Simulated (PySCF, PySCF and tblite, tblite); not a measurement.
# C₃H₆ClO₂S−: a path driven as pyramidal inversion, and NMR exchange

How fast is pyramidal inversion in C₃H₆ClO₂S− (`CCS(=O)(=O)[CH-]Cl`), and when do the exchanging lines merge?

Programs: PySCF 2.14.0 with density-fitted response routines of our own, and tblite 0.8.0. All values are computed, except where a source is named. Atoms count from 0 throughout.

## Step 1: The starting structure

13 atoms, charge -1, multiplicity 1; geometry from: force field or distance geometry start.

Bonds of the start (Å): C0–C1 1.51, C0–H7 1.09, C0–H8 1.09, C0–H9 1.10, C1–H10 1.09, C1–H11 1.10, C1–S2 1.79, C5–Cl6 1.70, C5–H12 1.09, S2–C5 1.70, S2–O3 1.45, S2–O4 1.46.

## Step 2: GFN2-xTB relaxation, start minimum

What the job is given:

```
{"job": {"xc": "GFN2-xTB", "basis": "xTB", "kind": "relax"}, "charge": -1, "multiplicity": 1}
C     -1.468600    -0.340100     0.699300
C     -0.565100    -0.572200    -0.492300
S      0.729700     0.647600    -0.646000
O      1.563200     0.254000    -1.767500
O      0.071800     1.948800    -0.670900
C      1.609300     0.538700     0.808100
Cl     2.396100    -0.937500     1.137000
H     -2.258400    -1.092200     0.730600
H     -0.927900    -0.388700     1.649100
H     -1.960800     0.643600     0.642800
H     -1.141400    -0.546400    -1.414000
H     -0.090100    -1.563800    -0.418800
H      2.037800     1.408500     1.296800
```

Started as:

```
$ OMP_NUM_THREADS=1 python ens_run.py task.json out
```

The driver reads the study from task.json and runs its stages one after another.

The program printed:

```text
step      E/eV     max force
  0    -695.55664    2.969
  1    -695.73528    1.733
  2    -695.82937    1.679
  3    -695.97151    1.589
  4    -696.04298    1.602
  5    -696.09848    0.738
  6    -696.12399    0.410
  7    -696.13580    0.408
  8    -696.15731    0.328
  9    -696.16585    0.256
 10    -696.17310    0.218
 11    -696.17877    0.281
 12    -696.18437    0.247
 13    -696.18824    0.159
 14    -696.19082    0.135
 15    -696.19249    0.105
 16    -696.19363    0.122
 17    -696.19448    0.093
 18    -696.19526    0.082
 19    -696.19609    0.086
 20    -696.19693    0.085
 21    -696.19760    0.063
 22    -696.19806    0.060
 23    -696.19842    0.056
 24    -696.19876    0.067
 25    -696.19910    0.052
 26    -696.19938    0.062
 27    -696.19963    0.058
 28    -696.19990    0.047
 29    -696.20021    0.049
 30    -696.20052    0.048
 31    -696.20081    0.052
 32    -696.20108    0.051
 33    -696.20134    0.050
 34    -696.20159    0.043
 35    -696.20183    0.044
 36    -696.20207    0.042
 37    -696.20234    0.056
 38    -696.20262    0.053
 39    -696.20284    0.039
 40    -696.20297    0.028
 41    -696.20304    0.020
 42    -696.20311    0.025
 43    -696.20318    0.023
 44    -696.20325    0.024
 45    -696.20331    0.023
 46    -696.20338    0.019
 47    -696.20344    0.019
 48    -696.20348    0.019
 49    -696.20352    0.015
 50    -696.20354    0.012
 51    -696.20355    0.010
 52    -696.20356    0.011
 53    -696.20357    0.010
 54    -696.20358    0.008
 55    -696.20359    0.007
 56    -696.20360    0.007
 57    -696.20360    0.008
 58    -696.20361    0.007
 59    -696.20361    0.005
 60    -696.20361    0.005
 61    -696.20361    0.009
 62    -696.20362    0.014
 63    -696.20363    0.014
 64    -696.20364    0.011
 65    -696.20365    0.006
 66    -696.20365    0.006
 67    -696.20365    0.004
 68    -696.20366    0.004
 69    -696.20366    0.002
```

Relaxing gained 0.647 eV and moved the atoms by 0.15 Å on average (rms).

## Step 3: Relaxed scan, inversion

What the job is given:

```
{"job": {"xc": "GFN2-xTB", "basis": "xTB", "coordinate": [["t", [12, 2, 6, 5], 0.3333333333333333], ["t", [2, 6, 12, 5], 0.3333333333333333], ["t", [6, 12, 2, 5], 0.3333333333333333]], "kind": "drive"}, "charge": -1, "multiplicity": 1}
C     -1.487841    -0.348788     0.679751
C     -0.572027    -0.639012    -0.483550
S      0.725400     0.674722    -0.534305
O      1.542020     0.344642    -1.706740
O     -0.006025     1.935396    -0.641730
C      1.449948     0.593098     1.074001
Cl     2.344438    -0.963019     1.041482
H     -2.315221    -1.058458     0.736379
H     -0.911839    -0.387766     1.601313
H     -1.881335     0.659561     0.570637
H     -1.076941    -0.591061    -1.445386
H     -0.048207    -1.585979    -0.384213
H      2.233242     1.367150     1.046694
```

The program printed:

```text
point  coordinate     E/eV
  0     34.100     -696.12710
  1     23.800     -695.94944
  2     12.000     -695.77658
  3     -0.400     -695.72968
  4    -12.400     -695.82871
  5    -23.700     -696.00974
  6    -33.900     -696.17932
  7    -42.700     -696.24851
```

The highest point is number 3, 9.2 kcal/mol above the first.

## Step 4: Nudged elastic band, leg 1

Changed since step 3:

```diff
@@ -1,2 +1,2 @@
-{"job": {"xc": "GFN2-xTB", "basis": "xTB", "coordinate": [["t", [12, 2, 6, 5], 0.3333333333333333], ["t", [2, 6, 12, 5], 0.3333333333333333], ["t", [6, 12, 2, 5], 0.3333333333333333]], "kind": "drive"}, "charge": -1, "multiplicity": 1}
+{"job": {"xc": "GFN2-xTB", "basis": "xTB", "kind": "neb"}, "charge": -1, "multiplicity": 1}
 C     -1.487841    -0.348788     0.679751
```

The program printed:

```text
image   E - E0 / eV
  0       0.0000
  1       0.0126
  2       0.0931
  3       0.4797
  4       0.1341
  5      -0.0319
  6      -0.0462
```

The highest point is number 3, 11.1 kcal/mol above the first.

## Step 5: Saddle search, leg 1

What the job is given:

```
{"job": {"xc": "GFN2-xTB", "basis": "xTB", "kind": "saddle"}, "charge": -1, "multiplicity": 1}
C     -1.460677    -0.298593     0.569837
C     -0.612757    -0.631194    -0.630055
S      0.772831     0.613620    -0.729531
O      1.480228     0.192617    -1.938497
O      0.109738     1.915283    -0.778958
C      1.651210     0.533305     0.675120
Cl     2.665991    -0.852742     0.918422
H     -2.282087    -1.004871     0.708522
H     -0.830536    -0.304320     1.458964
H     -1.863945     0.705144     0.450687
H     -1.154468    -0.561664    -1.568793
H     -0.133256    -1.604166    -0.548028
H      1.657729     1.297582     1.412311
```

The program printed:

```text
step      E/eV     max force
  0    -695.72397   0.0292
  1    -695.72660   0.0730
  2    -695.72581   0.0240
  3    -695.72681   0.0395
  4    -695.72688   0.0046
  5    -695.72688   0.0032
lowest wavenumbers (cm-1): -696.4 58.3 89.7 134.2 161.1 180.6
```

Point group C1; 1 imaginary mode, 696i cm⁻¹, carried by H12, C5. Steps downhill from it reached both ends.

## Step 6: Shieldings, start: B3LYP/pcSseg-1

What the job is given:

```
{"job": {"kind": "nmr", "xc": "B3LYP", "basis": "pcSseg-1", "pop": false}, "charge": -1, "multiplicity": 1}
C     -1.487841    -0.348788     0.679751
C     -0.572027    -0.639012    -0.483550
S      0.725400     0.674722    -0.534305
O      1.542020     0.344642    -1.706740
O     -0.006025     1.935396    -0.641730
C      1.449948     0.593098     1.074001
Cl     2.344438    -0.963019     1.041482
H     -2.315221    -1.058458     0.736379
H     -0.911839    -0.387766     1.601313
H     -1.881335     0.659561     0.570637
H     -1.076941    -0.591061    -1.445386
H     -0.048207    -1.585979    -0.384213
H      2.233242     1.367150     1.046694
```

The program printed:

```text
coarse grid: 12400 points
cycle   1  E = -1126.3295064660  dE =  1.353e+00  |g| = 1.242e+00  |ddm| = 3.474e+00
cycle   2  E = -1125.5733462388  dE =  7.562e-01  |g| = 2.355e+00  |ddm| = 3.462e+00
cycle   3  E = -1126.5900945190  dE = -1.017e+00  |g| = 3.007e-01  |ddm| = 2.677e+00
cycle   4  E = -1126.6106101194  dE = -2.052e-02  |g| = 1.076e-01  |ddm| = 4.237e-01
cycle   5  E = -1126.6131469369  dE = -2.537e-03  |g| = 3.786e-02  |ddm| = 1.157e-01
cycle   6  E = -1126.6134276107  dE = -2.807e-04  |g| = 1.322e-02  |ddm| = 4.564e-02
cycle   7  E = -1126.6134583994  dE = -3.079e-05  |g| = 4.652e-03  |ddm| = 1.401e-02
cycle   8  E = -1126.6134621593  dE = -3.760e-06  |g| = 1.101e-03  |ddm| = 4.719e-03
final grid: 111768 points
cycle   9  E = -1126.6820441175  dE = -2.222e-05  |g| = 6.611e-03  |ddm| = 2.467e-02
cycle  10  E = -1126.6820271369  dE =  1.698e-05  |g| = 1.108e-02  |ddm| = 1.381e-02
cycle  11  E = -1126.6820533194  dE = -2.618e-05  |g| = 1.667e-03  |ddm| = 1.002e-02
cycle  12  E = -1126.6820538572  dE = -5.378e-07  |g| = 2.313e-04  |ddm| = 1.501e-03
cycle  13  E = -1126.6820538656  dE = -8.393e-09  |g| = 1.490e-04  |ddm| = 3.459e-04
cycle  14  E = -1126.6820538697  dE = -4.091e-09  |g| = 3.495e-05  |ddm| = 1.474e-04
cycle  15  E = -1126.6820538699  dE = -1.946e-10  |g| = 1.288e-05  |ddm| = 3.937e-05
converged SCF energy = -1126.6820538699

GIAO shielding tensors (ppm)
atom      isotropic    diamagn.    paramagn.     s11        s22        s33       span
  0 C      168.736     247.018     -78.282    155.722    167.729    182.756     27.034
  1 C      128.933     253.645    -124.712     95.157    124.437    167.205     72.048
  2 S      112.763    1049.576    -936.814     -7.366    144.372    201.282    208.649
  3 O      119.180     402.170    -282.990     82.814    103.750    170.976     88.162
  4 O      160.872     402.240    -241.368    108.668    166.974    206.975     98.307
  5 C      106.894     251.728    -144.834     71.452    105.477    143.755     72.303
  6 Cl     914.433    1147.918    -233.485    765.916    898.175   1079.208    313.292
  7 H       31.466      29.399       2.067     27.182     28.596     38.619     11.437
  8 H       29.553      29.782      -0.229     24.294     30.341     34.023      9.729
  9 H       30.427      30.695      -0.268     25.929     30.207     35.145      9.217
 10 H       30.496      32.211      -1.715     26.762     30.249     34.477      7.715
 11 H       28.678      31.952      -3.274     25.376     29.873     30.784      5.408
 12 H       28.644      30.590      -1.946     23.253     29.192     33.488     10.235
```

It took 17 s on 1 thread of Arm Neoverse V2, shared host; peak memory 0.76 GiB.

Key values: HOMO -0.62 eV, LUMO 4.99 eV.

[end of part 1 of 2]
